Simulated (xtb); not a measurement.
# CuNH3Cl (SMILES [NH3]->[Cu][Cl]) at GFN-FF

Aim: the energy change on altering one bond length of CuNH3Cl at GFN-FF, from 2 runs. 

Program for the calculation: xtb 6.7.1.

14 further runs of the same task are left out: 14 set aside as unsound or not needed.

### Step 1. The molecule

CuNH3Cl: 6 atoms, total charge 0, spin state singlet. As SMILES, `[NH3]->[Cu][Cl]`. The shape comes from GFN2-xTB, which is rough for such elements, and wasn't checked as a minimum.

Bond lengths: Cu1–N2 1.911 Å, Cu1–Cl6 2.046 Å, N2–H3 1.016 Å, N2–H4 1.016 Å, N2–H5 1.016 Å. Angles: N2–Cu1–Cl6 179.3°, Cu1–N2–H3 109.6°, Cu1–N2–H4 109.1°, Cu1–N2–H5 109.5°, H3–N2–H4 109.5°, H3–N2–H5 109.6°, H4–N2–H5 109.6°.

### Step 2. Energy and forces at GFN-FF

File .CHRG:

```
0
```

File .UHF:

```
0
```

File struc.tmol:

```
$coord
     -0.024982179368      0.014286329502     -2.082100244113  cu
      0.002966870016     -0.002305465872      1.529657708840  n
     -0.777319944104      1.622896795829      2.187962701614  h
      1.817633072971     -0.136438226198      2.142495891056  h
     -1.005126428427     -1.505299139093      2.171011858276  h
     -0.013190288350      0.006840808571     -5.949027915673  cl
$end
```

Command:

```
$ xtb struc.tmol --grad --gfnff -P 1 | tee struc.out
```

The log of the run:

```text
* xtb version 6.7.1
[...]
         ::                     SUMMARY                     ::
         :::::::::::::::::::::::::::::::::::::::::::::::::::::
         :: total energy              -0.680184764884 Eh    ::
         :: gradient norm              0.032521352361 Eh/a0 ::
         ::.................................................::
         :: bond energy               -0.686260591501 Eh    ::
         :: angle energy               0.001842866271 Eh    ::
         :: torsion energy             0.000000000000 Eh    ::
         :: repulsion energy           0.031714090749 Eh    ::
         :: electrostat energy        -0.025642400715 Eh    ::
         :: dispersion energy         -0.001844416201 Eh    ::
         :: HB energy                 -0.000000000005 Eh    ::
         :: XB energy                  0.000000000000 Eh    ::
         :: bonded atm energy          0.000005686517 Eh    ::
         :: external energy            0.000000000000 Eh    ::
         :: add. restraining           0.000000000000 Eh    ::
         :: total charge               0.000000000000 e     ::
[...]
molecular dipole:
                 x           y           z       tot (Debye)
 q only:        0.002      -0.001       1.042       2.648
           -------------------------------------------------
          | TOTAL ENERGY               -0.680184764884 Eh   |
          | GRADIENT NORM               0.032521352361 Eh/α |
           -------------------------------------------------
########################################################################
[WARNING] Runtime exception occurred
-1- gfnff_setup: Could not read topology file.
########################################################################
[...]
```

Standard error:

```text
normal termination of xtb
```

It took 0.11 s on 1 thread of AMD EPYC 7R13 (Zen 3), shared host.

### Step 3. The distorted shape, same level

File xcontrol:

```
$chrg 0
$spin 0
$end
```

File coord:

```
$coord
      0.209100085416     -0.473264900377     -2.279587962493  cu
      0.237049134799     -0.489856695752      1.332169990459  n
     -0.777319944104      1.622896795829      2.187962701614  h
      2.051715337755     -0.623989456078      1.945008172676  h
     -0.771044163644     -1.992850368973      1.973524139896  h
      0.220891976434     -0.480710421308     -6.146515634053  cl
$end
```

Command:

```
$ xtb --gff --grad -I xcontrol -- coord > xtb.out 2> xtb.err
```

The log of the run:

```text
* xtb version 6.7.1
[...]
         ::                     SUMMARY                     ::
         :::::::::::::::::::::::::::::::::::::::::::::::::::::
         :: total energy              -0.636842153932 Eh    ::
         :: gradient norm              0.198293673330 Eh/a0 ::
         ::.................................................::
         :: bond energy               -0.633587198241 Eh    ::
         :: angle energy               0.001304640949 Eh    ::
         :: torsion energy             0.000000000000 Eh    ::
         :: repulsion energy           0.022715290322 Eh    ::
         :: electrostat energy        -0.025414361931 Eh    ::
         :: dispersion energy         -0.001866770212 Eh    ::
         :: HB energy                 -0.000000000004 Eh    ::
         :: XB energy                  0.000000000000 Eh    ::
         :: bonded atm energy          0.000006245184 Eh    ::
         :: external energy            0.000000000000 Eh    ::
         :: add. restraining           0.000000000000 Eh    ::
         :: total charge               0.000000000000 e     ::
[...]
molecular dipole:
                 x           y           z       tot (Debye)
 q only:        0.017      -0.032       0.987       2.511
           -------------------------------------------------
          | TOTAL ENERGY               -0.636842153932 Eh   |
          | GRADIENT NORM               0.198293673330 Eh/α |
           -------------------------------------------------
########################################################################
[WARNING] Runtime exception occurred
-1- gfnff_setup: Could not read topology file.
########################################################################
[...]
```

Standard error:

```text
normal termination of xtb
```

It took 0.11 s on 1 thread of AMD EPYC 7R13 (Zen 3), shared host.

### Step 4. Results

At GFN-FF:

| quantity | value |
| --- | --- |
| first shape: steric energy (arbitrary zero) | -0.68018 Eh |
| first shape: dipole moment (from atomic charges) | 2.65 D |
| first shape: dispersion energy | -4.84 kJ/mol |
| first shape: largest force on an atom | 1.174 eV/Å |
| distorted shape: steric energy (arbitrary zero) | -0.63684 Eh |
| distorted shape: dipole moment (from atomic charges) | 2.51 D |
| distorted shape: dispersion energy | -4.90 kJ/mol |
| distorted shape: largest force on an atom | 7.161 eV/Å |
| energy change with the N2–H3 bond stretched from 1.016 to 1.320 Å | 1.179 eV |

**Reading.** With the N2–H3 bond stretched from 1.016 to 1.320 Å the energy rises by 1.18 eV (114 kJ/mol). The first shape isn't relaxed at this level, so the change isn't measured from a minimum. The largest force (first shape) is 1.17 eV/Å: the shape isn't a stationary point for this species at this level.
